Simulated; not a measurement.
# SiGeH₄ (triplet): from Hartree-Fock to the top rungs at distance Ge1–H5 along a hydrogen transfer = 1.660 Å, cc-pVDZ

The task here is to estimate one member of a computed series from the others.

The runs use an electronic-structure code, Gaussian basis; cc-pVDZ, core rule «outside noble gas», up to 19 orbitals frozen.

To be run: UHF; CCSD(T) on ROHF; CCSD(T) on UHF; BCCD(T) on ROHF; CISD; CCSDT(Q) on ROHF; CCSDT(Q) on UHF; CASSCF and MRCISD+Q, 4 electrons in 4 orbitals; CASSCF and NEVPT2, 4 electrons in 4 orbitals.

9 further runs of the same task are left out: 7 that didn't finish, 2 set aside as unsound or not needed.

### The geometry

The geometry derives from fragments relaxed apart (PBE0/def2-TZVP) and kept rigid, so it is no stationary point. A hydrogen atom is moved between rigid fragments. No spin-orbit coupling is included. The filled d shell of Ge may be among the frozen orbitals whatever the setting's name suggests; the logs give the count.

6 atoms, charge 0, spin multiplicity 3.

Atoms are counted from 1 here; the program's logs count them from 0.

Bond lengths: Ge1–H2 1.534 Å, Ge1–H3 1.534 Å, Ge1–H4 1.534 Å, Ge1–H5 1.660 Å. Angles: H2–Ge1–H3 109.5°, H2–Ge1–H4 109.5°, H2–Ge1–H5 109.5°, H3–Ge1–H4 109.5°, H3–Ge1–H5 109.5°, H4–Ge1–H5 109.5°.

The first run:

Contents of in.yaml:

```yaml
crystal:
  periodic: [false, false, false]
  atoms:
    - {symbol: Ge, position_ang: [-0.916237, 0.000000, 0.000000]}
    - {symbol: H, position_ang: [-1.427687, 1.446599, 0.000000]}
    - {symbol: H, position_ang: [-1.427687, -0.723300, 1.252792]}
    - {symbol: H, position_ang: [-1.427687, -0.723299, -1.252792]}
    - {symbol: H, position_ang: [0.743763, 0.000000, 0.000000]}
    - {symbol: Si, position_ang: [2.496763, 0.000000, 0.000000]}
basis:
  gaussian: {orbitals: cc-pVDZ}
magnetization: {spin_polarized: true, initial_magnetization: 2}
hamiltonian: {xc: hf}
output: {orbitals: {seedname: orbitals}}
```

Started as:

```sh
> dft run in.yaml --threads 1 --pin off --events-out ev --progress --plain --max-ram 2393MiB
```

Steps of the session up to this table: UHF; CCSD(T) on ROHF; CCSD(T) on UHF; BCCD(T) on ROHF; CISD; CCSDT(Q) on ROHF; CCSDT(Q) on UHF; CASSCF and MRCISD+Q, 4 electrons in 4 orbitals; CASSCF and NEVPT2, 4 electrons in 4 orbitals.

One of the session's tables, all rows but one given; the rest of the session is left out.

```
       method  from UCCSDT(Q) (meV)
          RHF               +6127.6
          UHF               +5995.0
         RMP2               +1441.0
         UMP2               +1451.1
         CISD                +702.6
        RCCSD                +175.5
        UCCSD                +172.6
     RCCSD(T)                     ?
     UCCSD(T)                 +38.3
      BCCD(T)                 +37.9
       RCCSDT                  +5.7
       UCCSDT                  +5.4
    RCCSDT(Q)                  +0.3
    UCCSDT(Q)                     0
  CASSCF pair               +5739.9
  MRCISD pair                +633.8
MRCISD+Q pair                 +19.0
```

**Question.** Estimate the row for RCCSD(T).

The run gave: from UCCSDT(Q) (meV): +38.7. In the column «from UCCSDT(Q) (meV)» it lies between UCCSD(T) (+38.3) and UCCSD (+172.6).

Cost: 9 timed runs behind this (inputs of 6 atoms) needed 0.81 to 25 s of wall time each (median 3.2 s), on one thread of AMD EPYC 9R05. Of these: CCSD(T)/cc-pVDZ (2 runs), 2 to 3 s each; BCCD(T)/cc-pVDZ, 3.2 s; CCSDT(Q)/cc-pVDZ (2 runs), 21 to 25 s each. The times give a sense of scale, and aren't a controlled comparison. The hosts were shared, and the program was a development build.
